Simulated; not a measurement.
# CH5NSTe: vertical energies of changing the electron count

What does it cost to change the electron count of CH5NSTe? Wanted for CH5NSTe: vertical energies of changing the electron count. SMILES: NC(S)[TeH].

All numbers are computed with the Python package of the program. Level of theory: Hartree-Fock/def2-TZVP.

## Step 1: Starting point

Bond lengths: N1–C2 1.414 Å, C2–S3 1.820 Å, C2–Te4 2.095 Å, N1–H5 1.097 Å, N1–H6 1.094 Å, C2–H7 1.140 Å, S3–H8 1.424 Å, Te4–H9 1.751 Å. Angles: N1–C2–S3 108.4°, N1–C2–Te4 113.2°, N1–C2–H7 107.6°, S3–C2–Te4 110.1°, S3–C2–H7 109.6°, Te4–C2–H7 107.9°, C2–N1–H5 108.9°, C2–N1–H6 109.5°, H5–N1–H6 102.0°, C2–S3–H8 91.6°, C2–Te4–H9 92.1°.

No structure file is read: the coordinates are typed or built in the script.

## Step 2: The code

File ip.py:

```python
import dft as az


def single_point(molecule, charge=0, unpaired=0):
    calc = molecule.calculation().basis(gaussian="def2-TZVP").functional("HF")
    if charge:
        calc = calc.charge(charge)
    if unpaired:
        calc = calc.spin("collinear", total=unpaired)
    report = calc.run(threads=1).report
    if report["published_state_doubts"]:
        print("  doubts:", report["published_state_doubts"])
    return report["free_energy_ev"]


def main() -> None:
    geometry_ang = [
        ("N", (0.3699, 0.9934, -0.8668)),
        ("C", (0.4862, -0.0027, 0.1299)),
        ("S", (0.4905, -1.6306, -0.6838)),
        ("Te", (-1.039, 0.0808, 1.5632)),
        ("H", (-0.6233, 0.9229, -1.3265)),
        ("H", (0.3322, 1.9799, -0.3943)),
        ("H", (1.48, 0.1589, 0.6655)),
        ("H", (0.8624, -2.2802, 0.5273)),
        ("H", (-2.2704, -0.2687, 0.3685)),
    ]
    geometry = az.Crystal.molecule()
    for symbol, xyz in geometry_ang:
        geometry = geometry.atom(symbol, xyz)

    parent = single_point(geometry, 0, 0)
    cation = single_point(geometry, 1, 1)
    print(f"E(N)   = {parent:.5f} eV")
    print(f"E(N-1) = {cation:.5f} eV  (1 unpaired)")
    print(f"vertical ionisation energy {cation - parent:.3f} eV")


if __name__ == "__main__":
    main()
```

## Step 3: What the engine is handed

The engine receives this input (first run):

```yaml
crystal:
  periodic: [false, false, false]
  atoms:
    - { symbol: "N", position_ang: [0.3699, 0.9934, -0.8668] }
    - { symbol: C, position_ang: [0.4862, -0.0027, 0.1299] }
    - { symbol: S, position_ang: [0.4905, -1.6306, -0.6838] }
    - { symbol: Te, position_ang: [-1.039, 0.0808, 1.5632] }
    - { symbol: H, position_ang: [-0.6233, 0.9229, -1.3265] }
    - { symbol: H, position_ang: [0.3322, 1.9799, -0.3943] }
    - { symbol: H, position_ang: [1.48, 0.1589, 0.6655] }
    - { symbol: H, position_ang: [0.8624, -2.2802, 0.5273] }
    - { symbol: H, position_ang: [-2.2704, -0.2687, 0.3685] }
basis:
  gaussian:
    orbitals: def2-TZVP
hamiltonian:
  xc: hf
```

## Step 4: The run

Started as:

```console
$ python ip.py
```

Output:

```text
E(N)   = -20673.76853 eV
E(N-1) = -20666.39041 eV  (1 unpaired)
vertical ionisation energy 7.378 eV
```

Wall time 36 s (1 thread of Arm Neoverse V1, shared host); peak memory 0.59 GiB.

## Step 5: Inputs of later runs

The engine's inputs for the other runs:

Run 2, against run 1:

```diff
@@ -17,0 +18,4 @@
+magnetization:
+  spin_polarized: true
+  initial_magnetization: 1.0
+total_charge: 1.0
```

## Step 6: Run by run

The 2 runs, in the order started:

```tsv
run	system	unpaired or total moment	energy (eV)	<S²>	SCF cycles	CPU time (s)
1	CH5NSTe	not set	-20673.7685	0.00	17	4.8
2	CH5NSTe, charge +1	1	-20666.3904	0.77	143	30
```

Totals carry meaning only in balanced differences at one level of theory.

## Step 7: What came out

```
                  quantity     value
vertical ionisation energy  7.378 eV
             runs compared         2
```

In words: The ionisation energy is a difference of two total energies at the neutral geometry. Removing an electron costs 7.38 eV. Total energies depend on the basis set; only differences at equal settings carry meaning. The geometry is a force-field or estimated start, not a minimum of this method, and the basis set is short of its limit. All parts are taken at fixed geometry, without zero-point energy. def2 sets replace the cores of elements past krypton by effective core potentials. Hartree-Fock leaves correlation out, so bond, atomisation and ionisation energies come out well too low.
